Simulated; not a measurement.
# Si4B: one candidate of a structure search, part 2 of 2

The task: take a trial cell of Si4B to zero force and stress.

DFT PBE, scalar-relativistic, plane waves, PAW. The steps go on from the part before.

**4. Full relaxation**

The end of the coarse run is made exact in the group found at a tolerance of 0.06 Å and reduced to its primitive cell.

input.yaml reads:

```yaml
crystal:
  lattice:
    - [4.5536264031, 0.0, 0.0]
    - [0.0, 4.5536264031, 0.0]
    - [0.0, 0.0, 4.5536264031]
  atoms:
    - { symbol: Si, position: [0.5, 0.5, 0.5] }
    - { symbol: Si, position: [0.0, 0.5, 0.5] }
    - { symbol: Si, position: [0.5, 0.0, 0.5] }
    - { symbol: Si, position: [0.5, 0.5, 0.0] }
    - { symbol: B, position: [0.0, 0.0, 0.0] }
basis:
  ecutwfc: 420
kpoints:
  mp_grid: { grid: [8, 8, 8] }
hamiltonian:
  xc: pbe
scf:
  occupations: { method: gaussian, width: 0.1 }
output:
  forces: true
  stress: true
  eigenvalues: true
relax:
  adjacent_minimum: "off"
  f_tol: 0.01
  max_steps: 80
  cell: { stress_tol: 0.05 }
```

Launch:

```bash
dft run input.yaml --threads 1 --pin off --max-ram 2560MiB --backend cpu --events-out ev --progress --plain --runs-dir out
```

The log of the run, shortened:

```text
Warning: RAYON_NUM_THREADS=1 ignored (pool sized by the plan → 1); use --threads N
[...]
Pseudopotentials: kind: paw
Pseudopotential: Si, paw, valence charge 4, recommended cutoff 420 eV (normal), Si.paw
Pseudopotential: B, paw, valence charge 3, recommended cutoff 420 eV (normal), B.paw
Functional definition: PBE
[...]
Crystal: 5 atoms, lattice volume = 94.422 Å³
Basis set: ecut = 420 eV, 1839 PW (Γ), exchange–correlation on 64×64×64 points (8 copies of the dense FFT grid, shifted against one another)
Bands: 15, of which v1, the nominal top of the filled ones, is band 10 counted from 1 (9 counted from 0)
Symmetry: 48 space group operations
Space group: Pm-3m (ITA 221), of the structure as read, at distance tolerance 4.6e-5 Å
k-points: 35 of 512
[...]
SCF iter   1: F=—  HF=-2691.002774 eV  |F-HF|=—  |Δ(HF+E_count)|=         —  Δρ=2.35e-3  dr2=6.05e-3  ethr=1.77e-3  ⟨swp⟩=6.4  Hψ=3434  notcnv=0
[...]
        0.000000       0.000000       0.001157
  P = ⅓ Tr σ = 0.0012 GPa (0.012 kbar)
--- Band table (eV; the first three rows and the last of 35) ---
  k-point 0: bands = ["-6.7829", "0.4322", "0.4322", "0.4997", "0.4997", "0.4997", "0.6389", "6.3564", "6.3770", "6.3770", "6.3770", "8.0344", "8.0344", "8.0344", "9.6649"]
[...]
--- Relaxed structure (3 steps of the walk, 3 accepted, 1 SCFs on fresh bases) ---
  F+E_penalty+E_count = -2691.00404935 eV   max|allowed force component| = 4.470e-31 eV/Å   (the final SCF, on the basis selected at the relaxed cell)
  cell:  # Å, volume = 93.5560 Å³
    - [4.539666364993688, 6.419766481290786e-35, 2.5679065925163143e-34]
    - [-2.5679065925163148e-34, 4.539666364993688, 0.0]
    - [2.5679065925163143e-34, 0.0, 4.539666364993688]
  atoms:
    - { symbol: Si, position: [0.5, 0.5, 0.5] }
    - { symbol: Si, position: [7.427957775644252e-35, 0.5, 0.5] }
    - { symbol: Si, position: [0.5, 3.3483083686181946e-36, 0.5] }
    - { symbol: Si, position: [0.5, 0.5, 3.083968234251426e-36] }
    - { symbol: B, position: [-1.515550103673355e-35, 3.348308368618597e-36, 1.7622675624328233e-36] }
```

Run time: 18 s. Hardware: 1 thread of Intel Xeon at 2.70GHz, shared host; peak memory 0.38 GiB.

Step by step:

| step | energy from step 1 (eV/cell) | largest force component (eV/Å) | pressure (GPa) | volume (Å³) |
| --- | --- | --- | --- | --- |
| 1 | 0.0000 | 0.0000 | -0.60 | 94.42 |
| 2 | -0.0015 | 0.0000 | -0.22 | 93.87 |
| 3 | -0.0018 | 0.0000 | 0.00 | 93.56 |
| 4 | -0.0016 | 0.0000 | 0.00 | 93.56 |

Step 1 is the start. Step 4 repeats the geometry before it on a plane-wave basis chosen anew for that cell, so its energy need not be comparable with the rows above.

|  | before | after | change |
| --- | --- | --- | --- |
| a (Å) | 4.554 | 4.540 | -0.3 % |
| b (Å) | 4.554 | 4.540 | -0.3 % |
| c (Å) | 4.554 | 4.540 | -0.3 % |
| volume (Å³/atom) | 18.88 | 18.71 | -0.9 % |
| shortest distance (Å) | 2.277 | 2.270 | -0.3 % |
| space group (0.01 Å) | Pm-3m | Pm-3m | same |

Forces and stress were held to the start's 48 operations: a distortion of lower symmetry was not tested.

**5. Changed: ecutrho_ratio 6, xc_grid 1**

Changes to input.yaml since step 4:

```diff
@@ -13,2 +13,4 @@
   ecutwfc: 420
+  ecutrho_ratio: 6
+  xc_grid: 1
 kpoints:
@@ -21,4 +23,4 @@
   forces: true
+  eigenvalues: true
   stress: true
-  eigenvalues: true
 relax:
```

Launch:

```bash
dft run input.yaml --threads 1 --pin off --max-ram 2560MiB --backend cpu --events-out ev --progress --plain --runs-dir out
```

The log of the run, shortened:

```text
Warning: RAYON_NUM_THREADS=1 ignored (pool sized by the plan → 1); use --threads N
[...]
[... 4 set-up lines as earlier in the session ...]
[...]
Crystal: 5 atoms, lattice volume = 94.422 Å³
Basis set: ecut = 420 eV, 1839 PW (Γ)
Bands: 15, of which v1, the nominal top of the filled ones, is band 10 counted from 1 (9 counted from 0)
[... 2 set-up lines as earlier in the session ...]
k-points: 35 of 512
[...]
SCF iter   1: F=—  HF=-2691.002724 eV  |F-HF|=—  |Δ(HF+E_count)|=         —  Δρ=2.36e-3  dr2=6.09e-3  ethr=1.77e-3  ⟨swp⟩=6.5  Hψ=3448  notcnv=0
[...]
--- Relaxed structure (3 steps of the walk, 3 accepted, 1 SCFs on fresh bases) ---
  F+E_penalty+E_count = -2691.00407907 eV   max|allowed force component| = 1.486e-30 eV/Å   (the final SCF, on the basis selected at the relaxed cell)
  cell:  # Å, volume = 93.5566 Å³
    - [4.539675127501949, -3.209883240645393e-35, -1.2839532962581572e-34]
    - [9.62964972193618e-35, 4.539675127501949, 2.407412430484045e-35]
    - [-9.62964972193618e-35, 2.407412430484045e-35, 4.539675127501949]
  atoms:
    - { symbol: Si, position: [0.49999999999999994, 0.49999999999999994, 0.49999999999999994] }
    - { symbol: Si, position: [4.4937822842004125e-36, 0.49999999999999994, 0.49999999999999994] }
    - { symbol: Si, position: [0.49999999999999994, 6.608503359124671e-36, 0.49999999999999994] }
    - { symbol: Si, position: [0.49999999999999994, 0.49999999999999994, -7.930204030942056e-37] }
    - { symbol: B, position: [-1.7975129136791232e-35, -2.726717585197651e-47, 1.4098140499448157e-36] }
```

Wall time 16 s (1 thread of Intel Xeon at 2.70GHz, shared host); peak memory 0.39 GiB.

```tsv
run	ending	energy change	pressure (GPa)	gap (eV)	force (eV/Å)	cycles	time
step 4	converged	0	0.0	0.00	0.00	-	18 s
variant	converged	0.0 meV/atom	0.0	0.00	0.00	-	16 s
```

Changing the numerical grids leaves the energy as it was (0.0 meV/atom).

**6. Outcome**

What follows sums up all 2 parts. Changes of volume or cell count from the first structure of part 1.

| quantity | value |
| --- | --- |
| symmetry at the end (tolerance 0.05 Å) | space group Pm-3m (No. 221) |
| conventional cell | a = 4.540 Å, b = 4.540 Å, c = 4.540 Å, α = 90.00°, β = 90.00°, γ = 90.00° |
| volume | 18.71 Å³/atom |
| energy over the elements | +1.63 eV/atom |
| gap on the mesh | none (metal) |

What this shows: The space group Pm-3m (No. 221) is kept, and the volume per atom grows by 46.3 % from the first guess. The formation energy is positive, so the separate elements lie lower. No finished test with a distortion of lower symmetry is shown, so the end may be a saddle point.
